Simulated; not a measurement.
# MnGaC6N6: a trial structure relaxed, part 2 of 4

The task: take a trial cell of MnGaC6N6 to zero force and stress.

DFT PBE, scalar-relativistic, plane waves, PAW. The steps go on from the part before.

## Step 3: A loose first relaxation

Contents of input.yaml:

```yaml
crystal:
  lattice:
    - [0.0, 5.093, 5.093]
    - [5.093, 0.0, 5.093]
    - [5.093, 5.093, 0.0]
  atoms:
    - { symbol: Mn, position: [0.0, 0.0, 0.0], spin: 4.0 }
    - { symbol: Ga, position: [0.5, 0.5, 0.5] }
    - { symbol: C, position: [0.80973886, 0.19026114, 0.19026114] }
    - { symbol: C, position: [0.19026114, 0.80973886, 0.19026114] }
    - { symbol: C, position: [0.19026114, 0.19026114, 0.80973886] }
    - { symbol: C, position: [0.19026114, 0.80973886, 0.80973886] }
    - { symbol: C, position: [0.80973886, 0.19026114, 0.80973886] }
    - { symbol: C, position: [0.80973886, 0.80973886, 0.19026114] }
    - { symbol: "N", position: [0.69487532, 0.30512468, 0.30512468] }
    - { symbol: "N", position: [0.30512468, 0.69487532, 0.30512468] }
    - { symbol: "N", position: [0.30512468, 0.30512468, 0.69487532] }
    - { symbol: "N", position: [0.30512468, 0.69487532, 0.69487532] }
    - { symbol: "N", position: [0.69487532, 0.30512468, 0.69487532] }
    - { symbol: "N", position: [0.69487532, 0.69487532, 0.30512468] }
basis:
  ecutwfc: 420
kpoints:
  mp_grid: { grid: [4, 4, 4] }
hamiltonian:
  xc: pbe
scf:
  occupations: { method: gaussian, width: 0.1 }
  lower_state_search: "off"
output:
  forces: true
  stress: true
  eigenvalues: true
  populations: true
magnetization:
  spin_polarized: true
relax:
  adjacent_minimum: "off"
  f_tol: 0.04
  max_steps: 70
  cell: { stress_tol: 0.4 }
```

Started as:

```
dft run input.yaml --threads 1 --pin off --max-ram 2560MiB --backend cpu --events-out ev --progress --plain --runs-dir out
```

The log of the run:

```text
Warning: RAYON_NUM_THREADS=1 ignored (pool sized by the plan → 1); use --threads N
Engine: dft, x86_64-unknown-linux-gnu
Pseudopotentials: kind: paw
Pseudopotential: Mn, paw, valence charge 15, recommended cutoff 420 eV (normal), Mn.paw
Pseudopotential: Ga, paw, valence charge 13, recommended cutoff 420 eV (normal), Ga.paw
Pseudopotential: C, paw, valence charge 4, recommended cutoff 420 eV (normal), C.paw
Pseudopotential: N, paw, valence charge 5, recommended cutoff 420 eV (normal), N.paw
Functional definition: PBE
  parameter kappa = 0.804
  parameter beta = 0.06672455060314922
  exchange = pbe_x(kappa = kappa, mu = beta*pi^2/3)
  correlation = pbe_c(beta = beta)
Crystal: 14 atoms, lattice volume = 264.211 Å³
Basis set: ecut = 420 eV, 5065 PW (Γ), exchange–correlation on 100×100×100 points (8 copies of the dense FFT grid, shifted against one another)
Bands: 57, of which v1, the nominal top of the filled ones, is band 41 counted from 1 (40 counted from 0)
Symmetry: 48 space group operations
Space group: Fm-3m (ITA 225), of the structure as read, at distance tolerance 6.4e-5 Å
Magnetic group: BNS 225.116 (UNI 1618), of the structure as read, at distance tolerance 6.4e-5 Å
k-points: 8 of 64
Non-local potential: Mn, projectors of the file, l = 0: 3, l = 1: 2, l = 2: 3, l = 3: 1
Non-local potential: Ga, projectors of the file, l = 0: 2, l = 1: 2, l = 2: 3, l = 3: 1
Non-local potential: C, projectors of the file, l = 0: 2, l = 1: 2, l = 2: 1
Non-local potential: N, projectors of the file, l = 0: 2, l = 1: 2, l = 2: 1
PAW form: soft (Blöchl's): semilocal exchange-correlation on the pseudo side does not see the compensation charge
PAW one-centre angular grid: Mn, 590 points (default); XC on 64 Gauss nodes
PAW one-centre angular grid: Ga, 590 points (default); XC on 64 Gauss nodes
PAW one-centre angular grid: C, 110 points (default); XC on 64 Gauss nodes
PAW one-centre angular grid: N, 110 points (default); XC on 64 Gauss nodes
Initial density: superposition of atomic densities (chi_scale 0.1, normalization cell, long waves kept (reshape's long-wave potential 0.21 eV rms))
Starting moments: Σ|m| = 4 μB on 1 of 14 sites
Initial wavefunctions: pseudopotential atomic-orbital guess
Functional: x = pbe(κ = 0.804, μ = 0.2195149727645171), c = pbe(β = 0.06672455060314922)
SCF iter   1: F=—  HF=-11503.688589 eV  |F-HF|=—  |Δ(HF+E_count)|=         —  Δρ=1.63e-1 (↑4.66e-2 ↓1.63e-1)  dr2=1.44e2  dr2_m=1.12e1  M=0.577 μB ∫|m|=1.212 μB  β_m=0.30  ethr=3.10e-3  ⟨swp⟩=4.9  Hψ=3715  notcnv=0  defer=14
preconditioner: auto → none  [metal: Δε(μ)=0.021 eV  Ē_g=12.776 eV  σ=0.100 eV  W_gap=0.12  n_scr=58 (ndim 8)  ℏωp=19.7 eV  f_vac=0.279  D(μ)=23.23/eV (n_scr^D=282)  sad-step TF]
SCF iter   2: F=—  HF=-11494.569668 eV  |F-HF|=—  |Δ(HF+E_count)|=    9.12e0  Δρ=9.33e-2 (↑9.33e-2 ↓4.14e-2)  dr2=2.68e1  dr2_m=4.19e0  M=2.000 μB ∫|m|=2.671 μB  β_m=0.30  ethr=3.10e-3  ⟨swp⟩=4.3  Hψ=2074  notcnv=0  defer=137
Mixer restart at iter 2: flushing history
spin-set hold released at iteration 2 (the charge has settled, or the pull on large starting moments outlasts its swing): the magnetisation degrees of freedom join the quasi-Newton model from the next iteration; the mixer history was flushed
SCF iter   3: F=—  HF=-11490.561310 eV  |F-HF|=—  |Δ(HF+E_count)|=    4.01e0  Δρ=6.48e-2 (↑1.97e-2 ↓6.48e-2)  dr2=2.43e1  dr2_m=2.00e0  M=2.000 μB ∫|m|=2.701 μB  β_m=0.29  ethr=3.10e-3  ⟨swp⟩=3.7  Hψ=2164  notcnv=0  defer=135
SCF iter   4: F=—  HF=-11489.455823 eV  |F-HF|=—  |Δ(HF+E_count)|=    1.11e0  Δρ=6.49e-2 (↑6.49e-2 ↓2.26e-2)  dr2=1.74e1  dr2_m=1.53e0  M=2.000 μB ∫|m|=2.602 μB  β_m=0.26  ethr=3.10e-3  ⟨swp⟩=3.9  Hψ=2030  notcnv=0  defer=127
SCF iter   5: F=—  HF=-11487.410053 eV  |F-HF|=—  |Δ(HF+E_count)|=    2.05e0  Δρ=1.35e-2 (↑1.35e-2 ↓1.28e-2)  dr2=7.68e-1  dr2_m=2.27e-1  M=2.000 μB ∫|m|=2.646 μB  β_m=0.25  ethr=3.10e-3  ⟨swp⟩=3.2  Hψ=1946  notcnv=0  defer=127
SCF iter   6: F=—  HF=-11487.403646 eV  |F-HF|=—  |Δ(HF+E_count)|=   6.41e-3  Δρ=6.92e-3 (↑6.92e-3 ↓5.88e-3)  dr2=1.07e-1  dr2_m=6.41e-2  M=2.000 μB ∫|m|=2.633 μB  β_m=0.41  ethr=9.37e-4  ⟨swp⟩=3.0  Hψ=1426  notcnv=0  defer=123
SCF iter   7: F=—  HF=-11487.423336 eV  |F-HF|=—  |Δ(HF+E_count)|=   1.97e-2  Δρ=4.25e-3 (↑4.25e-3 ↓1.13e-3)  dr2=4.61e-2  dr2_m=1.38e-2  M=2.000 μB ∫|m|=2.615 μB  β_m=0.49  ethr=1.31e-4  ⟨swp⟩=2.0  Hψ=1598  notcnv=0  defer=123
SCF iter   8: F=—  HF=-11487.424890 eV  |F-HF|=—  |Δ(HF+E_count)|=   1.55e-3  Δρ=7.32e-4 (↑6.50e-4 ↓7.32e-4)  dr2=8.47e-4  dr2_m=7.41e-4  M=2.000 μB ∫|m|=2.609 μB  β_m=0.62  ethr=5.63e-5  ⟨swp⟩=2.1  Hψ=1032  notcnv=0  defer=123
SCF iter   9: F=—  HF=-11487.424913 eV  |F-HF|=—  |Δ(HF+E_count)|=   2.28e-5  Δρ=2.84e-4 (↑1.81e-4 ↓2.84e-4)  dr2=1.20e-4  dr2_m=1.07e-4  M=2.000 μB ∫|m|=2.608 μB  β_m=0.63  ethr=1.03e-6  ⟨swp⟩=2.0  Hψ=1493  notcnv=0  defer=123
SCF iter  10: F=—  HF=-11487.424932 eV  |F-HF|=—  |Δ(HF+E_count)|=   1.91e-5  Δρ=1.44e-4 (↑1.16e-4 ↓1.44e-4)  dr2=2.11e-5  dr2_m=3.81e-5  M=2.000 μB ∫|m|=2.609 μB  β_m=0.70  ethr=1.47e-7  ⟨swp⟩=2.0  Hψ=1208  notcnv=0  defer=123
SCF iter  11: F=—  HF=-11487.424814 eV  |F-HF|=—  |Δ(HF+E_count)|=   1.18e-4  Δρ=5.18e-5 (↑4.27e-5 ↓5.18e-5)  dr2=1.99e-5  dr2_m=5.11e-7  M=2.000 μB ∫|m|=2.610 μB  β_m=0.72  ethr=2.58e-8  ⟨swp⟩=2.0  Hψ=1561  notcnv=0  defer=123
SCF iter  12: F=—  HF=-11487.424812 eV  |F-HF|=—  |Δ(HF+E_count)|=   2.40e-6  Δρ=8.18e-6 (↑7.40e-6 ↓8.18e-6)  dr2=1.90e-7  dr2_m=9.90e-8  M=2.000 μB ∫|m|=2.610 μB  β_m=0.86  ethr=2.43e-8  ⟨swp⟩=2.7  Hψ=1337  notcnv=0  defer=123
SCF iter  13: F=-11487.424812 eV  HF=-11487.424812 eV  |F-HF|=7.33e-8  |Δ(HF+E_count)|=   1.05e-7  Δρ=3.90e-6 (↑3.90e-6 ↓1.71e-6)  dr2=8.84e-8  dr2_m=6.78e-9  M=2.000 μB ∫|m|=2.610 μB  ethr=1.22e-10  ⟨swp⟩=11.5  Hψ=4465  notcnv=0
SCF 1 converged in 13 iterations: F = -11487.424812 eV  dr2 = 8.84e-8
relax step   1: F+E_penalty+E_count = -11487.42481208 eV  Δ(F+E_penalty+E_count) = +0.000e0 eV  max|allowed force component| = 1.051e0 eV/Å  Δτ_max = 0.0000 Å  P = +1.704 GPa  Ω = 264.211 Å³  (13 SCF iters, dr2 threshold 1.00e-7 eV, accepted)
[... 19 lines left out ...]
relax step   2: F+E_penalty+E_count = -11487.50811133 eV  Δ(F+E_penalty+E_count) = -8.330e-2 eV  max|allowed force component| = 2.514e-1 eV/Å  Δτ_max = 0.0168 Å  P = +0.809 GPa  Ω = 269.527 Å³  energy of the carried Pulay correction = -1.123e-2 eV  (9 SCF iters, dr2 threshold 1.40e-6 eV, accepted)
[... 14 lines left out ...]
relax step   3: F+E_penalty+E_count = -11487.51499320 eV  Δ(F+E_penalty+E_count) = -6.882e-3 eV  max|allowed force component| = 1.761e-2 eV/Å  Δτ_max = 0.0064 Å  P = +0.056 GPa  Ω = 273.106 Å³  energy of the carried Pulay correction = -1.867e-2 eV  (8 SCF iters, dr2 threshold 1.40e-6 eV, accepted)
[... 10 lines left out ...]
relax step   4: F+E_penalty+E_count = -11487.53602697 eV  Δ(F+E_penalty+E_count) = -2.103e-2 eV  max|allowed force component| = 1.870e-2 eV/Å  Δτ_max = 0.0000 Å  P = +0.175 GPa  Ω = 273.106 Å³  stress off target by 1.75e-1 GPa  SCF on the basis re-selected at this cell (its energy is not comparable with the rows above)  (6 SCF iters)
basis re-selected at this cell: Δ(F+E_penalty+E_count) = -2.103e-2 eV, ΔP = +0.118 GPa vs the last step (what re-selecting the basis moved, of the pressure what is left beyond the Pulay correction that the steps carried, after the strain that the cell walked since its last selection, with what the two solves' SCF thresholds leave and, on support functions, any second-order correction that the steps lacked; it is no measure of the basis error at this ecutwfc). This SCF's stress stands 1.75e-1 GPa from its target on what of the cell is left free (relax.cell.stress_tol is 4.00e-1 GPa) and its largest allowed force component is 1.87e-2 eV/Å (relax.f_tol is 4.00e-2 eV/Å): within both
SCF converged after 6 iterations
Magnetization: 2.0000 μB (42.0000 up, 40.0000 down)
Absolute magnetization: 2.6043 μB (∫|ρ↑−ρ↓|, with the PAW one-centre terms)
Spin contamination: 0.0407 ħ² per cell (⟨S²⟩ above its minimum at these occupations)
Per-site moments (μB) at R_I (Å): [(1.5622659236093304, 0.8056161592455238), (-0.0023681286941718213, 0.8375629552792051), (-0.016094406936804622, 0.4809991370692136), (-0.016094406936804626, 0.4809991370692136), (-0.016094406936804622, 0.4809991370692137), (-0.016094406936804622, 0.48099913706921377), (-0.016094406936804573, 0.48099913706921377), (-0.01609440693680462, 0.48099913706921377), (0.025642275519018518, 0.4809991370692136), (0.025642275519018553, 0.4809991370692136), (0.025642275519018543, 0.4809991370692137), (0.02564227551901856, 0.48099913706921377), (0.025642275519018532, 0.48099913706921377), (0.025642275519018567, 0.48099913706921377)]
Free energy (F): -11487.536027 eV
Harris-Foulkes:  -11487.536027 eV  (|F-HF|=1.91e-9)
Internal energy: -11487.496042 eV  (E = F + TS)
E sigma→0 (E₀):  -11487.516034 eV
Entropy (-TS):   -0.039985 eV (-2.856 meV/atom)
Fermi energy:    0.350458 eV
--- Per-component energies (eV) ---
  E_band       = -1003.176291
  E_kinetic    = 1704.277088
  E_local      = -11087.846522  (includes V_loc(G=0)·N_el)
  E_nonlocal   = 1120.108633
  E_hartree    = 4561.732185
  E_xc         = -810.226910
  E_vxc        = -989.503974  (∫ρ·V_xc dr)
  E_paw        = -4653.899075  (= ΣΔE_a)
  E_vpaw       = -873.675408  (= ΣTr[D̂ρ^β])
  E_aug_tail   = 0.000368  (compensation charges beyond the density's cutoff)
  E_ewald      = -2321.641808
  E_smearing   = -0.039985  (= −TS)
  E_closure    = 0.000000  (closes the sum)
  Σ components = -11487.536027   (vs F -11487.536027, Δ=0.00e0)
--- Forces (eV/Å), atoms counted from 1 ---
  atom   1  Mn    -0.00000000     0.00000000    -0.00000000
  atom   2  Ga     0.00000000     0.00000000    -0.00000000
  atom   3  C      0.01405234    -0.00000000    -0.00000000
  atom   4  C     -0.00000000     0.01405234     0.00000000
  atom   5  C     -0.00000000    -0.00000000     0.01405234
  atom   6  C     -0.01405234     0.00000000     0.00000000
  atom   7  C      0.00000000    -0.01405234    -0.00000000
  atom   8  C      0.00000000     0.00000000    -0.01405234
  atom   9  N     -0.01870262     0.00000000     0.00000000
  atom  10  N      0.00000000    -0.01870262     0.00000000
  atom  11  N      0.00000000     0.00000000    -0.01870262
  atom  12  N      0.01870262    -0.00000000    -0.00000000
  atom  13  N     -0.00000000     0.01870262     0.00000000
  atom  14  N     -0.00000000    -0.00000000     0.01870262
  max |Σ_I F_I| component: 1.07e-17 eV/Å
--- Stress (GPa, compression-positive) ---
        0.174583       0.000000       0.000000
        0.000000       0.174583       0.000000
        0.000000       0.000000       0.174583
  P = ⅓ Tr σ = 0.1746 GPa (1.746 kbar)
--- Band table (eV; the first three rows and the last of 16) ---
  k-point 0 ↑: bands = ["-80.0792", "-48.8022", "-48.8022", "-48.8022", "-17.4328", "-17.1086", "-17.1086", "-17.1086", "-17.0614", "-17.0614", "-14.0383", "-14.0383", "-13.8551", "-13.8551", "-13.8551", "-9.7906", "-7.0182", "-7.0182", "-7.0182", "-6.9987", "-5.7542", "-5.7542", "-4.2765", "-4.2765", "-4.2765", "-3.9102", "-3.9102", "-3.9102", "-3.6109", "-3.6109", "-2.9397", "-2.9397", "-2.9397", "-2.8182", "-2.8182", "-2.8182", "-2.3790", "-2.3790", "-2.3790", "-1.3646", "-1.3646", "-1.3646", "3.6873", "3.6873", "4.2861", "4.2861", "4.2861", "4.9836", "4.9836", "4.9836", "5.2564", "5.7483", "5.7483", "5.7483", "6.1508", "7.3538", "7.3935"]
[... 3 lines left out ...]
--- Relaxed structure (3 steps of the walk, 3 accepted, 1 SCFs on fresh bases) ---
  F+E_penalty+E_count = -11487.53602697 eV   max|allowed force component| = 1.870e-2 eV/Å   (the final SCF, on the basis selected at the relaxed cell)
  cell:  # Å, volume = 273.1059 Å³
    - [7.260905146876215e-34, 5.149523034167135, 5.149523034167135]
    - [5.149523034167135, 3.694144723849303e-34, 5.149523034167135]
    - [5.149523034167135, 5.149523034167135, 2.2929174148030154e-34]
  atoms:
    - { symbol: Mn, position: [-1.3989313044327834e-19, -6.690541021200295e-20, 5.474079017345669e-20] }
    - { symbol: Ga, position: [0.5, 0.5, 0.5] }
    - { symbol: C, position: [0.8103699257251588, 0.18963007427484124, 0.18963007427484124] }
    - { symbol: C, position: [0.18963007427484124, 0.8103699257251588, 0.18963007427484124] }
    - { symbol: C, position: [0.18963007427484127, 0.18963007427484127, 0.8103699257251588] }
    - { symbol: C, position: [0.18963007427484135, 0.8103699257251586, 0.8103699257251586] }
    - { symbol: C, position: [0.8103699257251586, 0.18963007427484135, 0.8103699257251586] }
    - { symbol: C, position: [0.8103699257251586, 0.8103699257251586, 0.18963007427484135] }
    - { symbol: N, position: [0.6971498754049277, 0.3028501245950724, 0.3028501245950723] }
    - { symbol: N, position: [0.3028501245950724, 0.6971498754049277, 0.3028501245950723] }
    - { symbol: N, position: [0.3028501245950724, 0.3028501245950724, 0.6971498754049277] }
    - { symbol: N, position: [0.30285012459507255, 0.6971498754049275, 0.6971498754049275] }
    - { symbol: N, position: [0.6971498754049275, 0.30285012459507255, 0.6971498754049275] }
    - { symbol: N, position: [0.6971498754049275, 0.6971498754049275, 0.30285012459507255] }
--- Löwdin populations: 14 sites ---
  site symbol       q [e]    m [muB]
     0     Mn     14.1655     1.9120
     1     Ga     12.1981    -0.0100
     2      C      3.9954    -0.0613
     3      C      3.9954    -0.0613
     4      C      3.9954    -0.0613
     5      C      3.9954    -0.0613
     6      C      3.9954    -0.0613
     7      C      3.9954    -0.0613
     8      N      5.1651     0.0771
     9      N      5.1651     0.0771
    10      N      5.1651     0.0771
    11      N      5.1651     0.0771
    12      N      5.1651     0.0771
    13      N      5.1651     0.0771
  spilling = 0.008210 (of n_electrons = 82.000000)
```

Wall time 49 s (1 thread of Intel Xeon 6975P-C (Granite Rapids), shared host); peak memory 0.73 GiB.

Step by step:

| step | E - E(step 1) (eV/cell) | largest force component (eV/Å) | pressure (GPa) | volume (Å³) |
| --- | --- | --- | --- | --- |
| 1 | 0.0000 | 1.0513 | 1.70 | 264.21 |
| 2 | -0.0833 | 0.2514 | 0.81 | 269.53 |
| 3 | -0.0902 | 0.0176 | 0.06 | 273.11 |
| 4 | -0.1112 | 0.0187 | 0.17 | 273.11 |

Step 1 is the start. Step 4 repeats the geometry before it on a plane-wave basis chosen anew for that cell, so its energy need not be comparable with the rows above.

|  | before | after | change |
| --- | --- | --- | --- |
| a (Å) | 7.203 | 7.283 | +1.1 % |
| b (Å) | 7.203 | 7.283 | +1.1 % |
| c (Å) | 7.203 | 7.283 | +1.1 % |
| volume (Å³/atom) | 18.87 | 19.51 | +3.4 % |
| shortest distance (Å) | 1.170 | 1.166 | -0.3 % |
| space group (0.01 Å) | Fm-3m | Fm-3m | same |

Forces and stress were held to the start's 48 operations: a distortion of lower symmetry was not tested.

Site by site:

| atom | moment in the atom's sphere (μB) | Löwdin electrons |
| --- | --- | --- |
| Mn1 | 1.56 | 14.17 |
| Ga2 | 0.00 | 12.20 |
| C3 | -0.02 | 4.00 |
| C4 | -0.02 | 4.00 |
| C5 | -0.02 | 4.00 |
| C6 | -0.02 | 4.00 |
| C7 | -0.02 | 4.00 |
| C8 | -0.02 | 4.00 |
| N9 | 0.03 | 5.17 |
| N10 | 0.03 | 5.17 |
| N11 | 0.03 | 5.17 |
| N12 | 0.03 | 5.17 |
| N13 | 0.03 | 5.17 |
| N14 | 0.03 | 5.17 |

The Löwdin counts miss 0.67 of the 82 electrons, which the atomic orbitals do not span, so they are no charges.

[end of part 2 of 4]
